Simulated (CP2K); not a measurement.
# GFN2-xTB run of SiCl3 (SMILES Cl[Si](Cl)Cl)

Aim: the vertical ionisation energy of SiCl3 at GFN2-xTB, from 2 runs. 

The results are computed with CP2K 2026.2.

6 further runs of the same task are left out: 5 that didn't finish, 1 set aside as unsound or not needed. Runs told in other sessions of the task aren't counted.

## 1. The system as given

SiCl3 has 4 atoms, charge 0, and is taken as a doublet. SMILES: `Cl[Si](Cl)Cl`. The shape is that of a PBE0-D4/def2-TZVP optimisation.

Bond lengths: Cl1–Si2 2.043 Å, Si2–Cl3 2.043 Å, Si2–Cl4 2.043 Å. Angles: Cl1–Si2–Cl3 109.4°, Cl1–Si2–Cl4 109.4°, Cl3–Si2–Cl4 109.5°.

## 2. The energy at GFN2-xTB

gas.inp reads:

```
&global
   project_name gas
   run_type ENERGY
   print_level MEDIUM
&end global

&force_eval
   method QS
   &dft
      charge 0
      multiplicity 2
      spin_polarized T
      # Quickstep
      &qs
         method XTB
         eps_default 1.0E-10
         &xtb
            gfn_type TBLITE
            &tblite
               method GFN2
            &end tblite
            check_atomic_charges F
         &end xtb
      &end qs
      &poisson
         periodic NONE
         poisson_solver ANALYTIC
      &end poisson
      &scf
         scf_guess ATOMIC
         eps_scf 1.0E-06
         max_scf 150
         added_mos 2
         &diagonalization
            algorithm STANDARD
         &end diagonalization
         &mixing
            method DIRECT_P_MIXING
            alpha 0.4
         &end mixing
         &smear ON
            method FERMI_DIRAC
            electronic_temperature [K] 300
            fixed_magnetic_moment 1.0
         &end smear
      &end scf
      &print
         &moments
            periodic F
            reference COM
            max_moment 1
         &end moments
         &mo ON
            energies T
            occupation_numbers T
            ndigits 6
            &each
               qs_scf 0
            &end each
            add_last NUMERIC
         &end mo
         &hirshfeld OFF
         &end hirshfeld
      &end print
   &end dft
   # atoms, cell and kinds
   &subsys
      &cell
         abc [angstrom] 11.2 10 10.6
         periodic NONE
      &end cell
      &coord
         Cl     3.990250     4.307350     6.594900
         Si     5.631150     5.288350     5.875400
         Cl     7.209750     3.995150     5.783800
         Cl     5.229050     6.004850     4.005100
      &end coord
   &end subsys
&end force_eval
```

On the command line:

```console
OMP_NUM_THREADS=1 cp2k.psmp gas.inp > gas.out
```

The log of the run:

```text
CP2K| version string:                                       CP2K version 2026.2
 CP2K| Input file name                                                   gas.inp

 GLOBAL| Basis set file name                                           BASIS_SET
 GLOBAL| Potential file name                                           POTENTIAL
 GLOBAL| Coordinate file name                                      __STD_INPUT__
 GLOBAL| Method name                                                        CP2K
 GLOBAL| Project name                                                        gas
 GLOBAL| Run type                                                         ENERGY
 GLOBAL| FFT library                                                       FFTW3
 GLOBAL| Diagonalization library                                       ScaLAPACK
 GLOBAL| Global print level                                               MEDIUM
 GLOBAL| Total number of message passing processes                             1
 GLOBAL| Number of threads for this process                                    1
 GLOBAL| CPU model name                                                  UNKNOWN

 CELL| Volume [angstrom^3]:                                          1187.200000
 CELL| Vector a [angstrom]:      11.200     0.000     0.000   |a| =    11.200000
 CELL| Vector b [angstrom]:       0.000    10.000     0.000   |b| =    10.000000
 CELL| Vector c [angstrom]:       0.000     0.000    10.600   |c| =    10.600000
 CELL| Angle (b,c), alpha [degree]:                                    90.000000
 CELL| Angle (a,c), beta  [degree]:                                    90.000000
 CELL| Angle (a,b), gamma [degree]:                                    90.000000
 CELL| Numerically orthorhombic:                                             YES
 CELL| Periodicity                                                          NONE

 GENERATE|  Preliminary Number of Bonds generated:                             0
 GENERATE|  Achieved consistency in connectivity generation.

                  #####   #####        #     #   #     #       #
                 #     # #     #      #    ##### #     #   # #####  ####
                 #     # #           #       #   ###   #       #   #    #
                 #     #  #####     #        #   #  #  #   #   #   ######
                 #   # #       #   #         #   #   # #   #   #   #
                 #    #  #     #  #          #   #  #  # # #   #    #   #
                  #### #  #####  #           #   ###   ##  #   #     ###

                                   GFN2-xTB
                                 Version 0.0

 xTB| Parameter file                                             xTB1_parameters
 xTB| Basis expansion STO-NG                                                   6
 xTB| Basis expansion STO-NG for Hydrogen                                      4
 xTB| Repulsive pair potential accuracy                               0.1000E-09
 xTB| Repulsive enhancement factor                                      0.000000
 xTB| Halogen interaction potential                                            T
 xTB| Halogen interaction potential cutoff radius                         20.000
 xTB| Nonbonded interactions                                                   F
 xTB| vdW potential type:                                              DFTD3(BJ)
 xTB| D3 Dispersion: Parameter                                         dftd3.dat
 xTB| Huckel constants ks kp kd                        1.850     2.250     2.000
 xTB| Huckel constants ksp k2sh                                  2.080     2.850
 xTB| Mataga-Nishimoto exponent                                            2.000
 xTB| Repulsion potential exponent                                         1.500
 xTB| Coordination number scaling kcn(s) kcn(p) kc     0.006    -0.003    -0.005
 xTB| Electronegativity scaling                                           -0.007
 xTB| Halogen potential scaling kxr kx2                          1.300     0.440
 xTB| SCC mixer:                                                       AUTO
 xTB| tblite accuracy:                                                 1.000E+00
 xTB| tblite SCC mixer damping:                                            0.400
 xTB| tblite SCC mixer iterations:                                           250
 xTB| tblite SCC mixer memory:                                               250
 xTB| tblite SCC mixer solver:                                         GVD
 xTB| tblite SCC mixer omega0:                                         1.000E-02
 xTB| tblite SCC mixer min weight:                                     1.000E+00
 xTB| tblite SCC mixer max weight:                                     1.000E+05
 xTB| tblite SCC mixer weight factor:                                  1.000E-02

 ATOMIC KIND INFORMATION

  1. Atomic kind: Cl                                    Number of atoms:       3

     Orbital Basis Set                                                 Cl_STO-4G

       Number of orbital shell sets:                                           3
       Number of orbital shells:                                               3
       Number of primitive Cartesian functions:                               11
       Number of Cartesian basis functions:                                   10
       Number of spherical basis functions:                                    9
       Norm type:                                                              3

     AE Potential information for                                       Chlorine
       Gaussian exponent of the core charge distribution:               2.040608
       Electronic configuration (s p d ...):                       2   5   0   0

  2. Atomic kind: Si                                    Number of atoms:       1

     Orbital Basis Set                                                 Si_STO-4G

       Number of orbital shell sets:                                           3
       Number of orbital shells:                                               3
       Number of primitive Cartesian functions:                               11
       Number of Cartesian basis functions:                                   10
       Number of spherical basis functions:                                    9
       Norm type:                                                              3

     AE Potential information for                                        Silicon
       Gaussian exponent of the core charge distribution:               1.623245
       Electronic configuration (s p d ...):                       2   2   0   0

 MOLECULE KIND INFORMATION

 All atoms are their own molecule, skipping detailed information

 TOTAL NUMBERS AND MAXIMUM NUMBERS

  Total number of            - Atomic kinds:                                   2
                             - Atoms:                                          4
                             - Shell sets:                                    12
                             - Shells:                                        12
                             - Primitive Cartesian functions:                 44
                             - Cartesian basis functions:                     40
                             - Spherical basis functions:                     36

  Maximum angular momentum of the orbital basis functions:                     2

 MODULE QUICKSTEP: ATOMIC COORDINATES IN ANGSTROM

   Atom Kind Element         X             Y             Z       Z(eff)     Mass
      1    1 Cl   17      3.990250      4.307350      6.594900   7.0000  35.4530
      2    2 Si   14      5.631150      5.288350      5.875400   4.0000  28.0855
      3    1 Cl   17      7.209750      3.995150      5.783800   7.0000  35.4530
      4    1 Cl   17      5.229050      6.004850      4.005100   7.0000  35.4530

 SCF PARAMETERS         Density guess:                                    ATOMIC
                        --------------------------------------------------------
                        max_scf:                                             150
                        max_scf_history:                                       0
                        max_diis:                                              4
                        --------------------------------------------------------
                        eps_scf:                                        1.00E-06
                        eps_scf_history:                                0.00E+00
                        eps_diis:                                       1.00E-01
                        eps_eigval:                                     1.00E-05
                        --------------------------------------------------------
                        level_shift [a.u.]:                             0.000000
                        added MOs                                        23    2
                        --------------------------------------------------------
                        Mixing method:                           DIRECT_P_MIXING
                        --------------------------------------------------------
                        Smear method:                                FERMI_DIRAC
                        Electronic temperature [K]:                        300.0
                        Electronic temperature [a.u.]:                  9.50E-04
                        Accuracy threshold:                             1.00E-10
                        Fixed magnetic moment set to:                        1.0
                        --------------------------------------------------------
                        No outer SCF

 PW_GRID| Information for grid number                                          1
 PW_GRID| Cutoff [a.u.]                                                      1.0
 PW_GRID| spherical cutoff:                                                   NO
 PW_GRID|   Bounds   1             -4       4                Points:           9
 PW_GRID|   Bounds   2             -4       4                Points:           9
 PW_GRID|   Bounds   3             -4       4                Points:           9
 PW_GRID| Volume element (a.u.^3)   10.99         Volume (a.u.^3)      8011.6228
 PW_GRID| Grid span                                                    FULLSPACE

 POISSON| Solver                                                        ANALYTIC
 POISSON| Periodicity                                                       NONE

 Extrapolation method: initial_guess

 Spin 1

 Number of electrons:                                                         13
 Number of occupied orbitals:                                                 13
 Number of molecular orbitals:                                                36

 Spin 2

 Number of electrons:                                                         12
 Number of occupied orbitals:                                                 12
 Number of molecular orbitals:                                                14

 Number of orbital functions:                                                 36
 Number of independent orbital functions:                                     36

 SCF WAVEFUNCTION OPTIMIZATION

  Step     Update method      Time    Convergence         Total energy    Change
  ------------------------------------------------------------------------------
     1 TBLite/Diag 0.40E+00    0.0     0.70350493       -10.8021708104 -1.08E+01
     2 TBLite/Diag 0.40E+00    0.0     0.79089111       -12.9715312380 -2.17E+00
     3 TBLite/Diag 0.40E+00    0.0     0.42576863       -15.2470873239 -2.28E+00
     4 TBLite/Diag 0.40E+00    0.0     0.06356030       -15.3696903073 -1.23E-01
     5 TBLite/Diag 0.40E+00    0.0     0.00569263       -15.3782056268 -8.52E-03
     6 TBLite/Diag 0.40E+00    0.0     0.02743235       -15.4147694886 -3.66E-02
     7 TBLite/Diag 0.40E+00    0.0     0.02821261       -15.4402548797 -2.55E-02
     8 TBLite/Diag 0.40E+00    0.0     0.00951853       -15.4459326538 -5.68E-03
     9 TBLite/Diag 0.40E+00    0.0     0.02590619       -15.4518755116 -5.94E-03
    10 TBLite/Diag 0.40E+00    0.0     0.00071176       -15.4518246829  5.08E-05
    11 TBLite/Diag 0.40E+00    0.0     0.00291906       -15.4519409639 -1.16E-04
    12 TBLite/Diag 0.40E+00    0.0     0.00062178       -15.4519417137 -7.50E-07
    13 TBLite/Diag 0.40E+00    0.0     0.00005718       -15.4519420478 -3.34E-07
    14 TBLite/Diag 0.40E+00    0.0     0.00001815       -15.4519421279 -8.01E-08
    15 TBLite/Diag 0.40E+00    0.0     0.00022262       -15.4519425718 -4.44E-07
    16 TBLite/Diag 0.40E+00    0.0     0.00002756       -15.4519425751 -3.29E-09
    17 TBLite/Diag 0.40E+00    0.0     0.00000545       -15.4519425757 -6.20E-10
    18 TBLite/Diag 0.40E+00    0.0     0.00000119       -15.4519425757 -3.91E-11
    19 TBLite/Diag 0.40E+00    0.0     0.00000120       -15.4519425757 -3.16E-13
    20 TBLite/Diag 0.40E+00    0.0     0.00000098       -15.4519425757 -4.60E-12

  *** SCF run converged in    20 steps ***

  Core Hamiltonian energy:                                    -15.47866923787022
  Repulsive potential energy:                                   0.01677198439753
  Electrostatic energy:                                         0.01872729541480
  Self-consistent dispersion energy:                           -0.00443658529977
  Non-self consistent dispersion energy:                        0.00000082774928
  Correction for halogen bonding:                               0.00000000000000
  Electronic entropic energy:                                  -0.00000000000000
  Fermi energy:                                                -0.30777027292418

  Total energy:                                               -15.45194257572365
  Total energy (extrapolated to T->0):                        -15.45194257572365

 MULLIKEN POPULATION ANALYSIS

 # Atom  Element  Kind  Atomic population (alpha,beta)   Net charge  Spin moment
      1   Cl         1           3.619172     3.544968    -0.164140     0.074204
      3   Cl         1           3.619181     3.544955    -0.164136     0.074226
      4   Cl         1           3.619210     3.544959    -0.164170     0.074251
      2   Si         2           2.142436     1.365117     0.492447     0.777318
 # Total charge and spin        13.000000    12.000000    -0.000000

 TB_DIPOLE| Dipole type                                             non-periodic
 TB_DIPOLE| Ref. Point [Bohr]      10.40991124       9.21729923      10.48378344
 TB_DIPOLE| Moment [a.u.]           0.14408191       0.48311847       0.38547188
 TB_DIPOLE| Moment [Debye]          0.36621966       1.22796456       0.97977169
 TB_DIPOLE| Derivative [a.u.]       0.00000000       0.00000000       0.00000000

 MO| ALPHA EIGENVALUES AND OCCUPATION NUMBERS
 MO|
 MO|  Index      Eigenvalue [a.u.]        Eigenvalue [eV]             Occupation
 MO|      1              -1.088160             -29.610339               1.000000
 MO|      2              -1.068705             -29.080930               1.000000
 MO|      3              -1.068702             -29.080861               1.000000
[... 32 lines of this table left out ...]
 MO|     36               0.674692              18.359316               0.000000
 MO| Sum:                                                              13.000000
 MO| E(Fermi):           -0.242822 a.u.         -6.607528 eV
 MO| Band gap:            0.145735 a.u.          3.965659 eV

 MO| BETA EIGENVALUES AND OCCUPATION NUMBERS
 MO|
 MO|  Index      Eigenvalue [a.u.]        Eigenvalue [eV]             Occupation
 MO|      1              -1.083791             -29.491462               1.000000
 MO|      2              -1.065992             -29.007111               1.000000
 MO|      3              -1.065990             -29.007058               1.000000
[... 10 lines of this table left out ...]
 MO|     14              -0.192331              -5.233596               0.000000
 MO| Sum:                                                              12.000000
 MO| E(Fermi):           -0.372718 a.u.        -10.142182 eV
 MO| Band gap:            0.107576 a.u.          2.927281 eV

 ENERGY| Total FORCE_EVAL ( QS ) energy [hartree]            -15.451942575723647

 MEMORY| Estimated peak process memory [MiB]                                 143

 -------------------------------------------------------------------------------
 ----                             MULTIGRID INFO                            ----
 -------------------------------------------------------------------------------
 total grid count     :           506              cutoff [a.u.]            1.00

 -------------------------------------------------------------------------------
 -                                                                             -
 -                                T I M I N G                                  -
 -                                                                             -
 -------------------------------------------------------------------------------
 SUBROUTINE                       CALLS  ASD         SELF TIME        TOTAL TIME
                                MAXIMUM       AVERAGE  MAXIMUM  AVERAGE  MAXIMUM
 CP2K                                 1  1.0    0.002    0.002    0.073    0.073
 qs_energies                          1  2.0    0.000    0.000    0.062    0.062
 scf_env_do_scf                       1  3.0    0.000    0.000    0.056    0.056
 scf_env_do_scf_inner_loop           20  4.0    0.004    0.004    0.056    0.056
 qs_scf_new_mos                      20  5.0    0.000    0.000    0.044    0.044
 calculate_dm_sparse                 42  6.0    0.000    0.000    0.023    0.023
 cp_dbcsr_plus_fm_fm_t               42  7.0    0.000    0.000    0.023    0.023
 dbcsr_multiply_generic              42  8.0    0.001    0.001    0.017    0.017
 eigensolver                         41  6.0    0.001    0.001    0.010    0.010
 make_m2s                            84  9.0    0.001    0.001    0.009    0.009
 qs_init_subsys                       1  2.0    0.006    0.006    0.008    0.008
 copy_dbcsr_to_fm                    80  6.5    0.000    0.000    0.008    0.008
 qs_diis_b_step                      19  6.0    0.000    0.000    0.007    0.007
 cp_fm_syevd                         41  7.0    0.007    0.007    0.007    0.007
 dbcsr_complete_redistribute        163  8.2    0.003    0.003    0.006    0.006
 -------------------------------------------------------------------------------

 -------------------------------------------------------------------------------
```

It took 0.26 s on 1 thread of Arm Neoverse V1, shared host.

(Continued in part 2 of 2.)
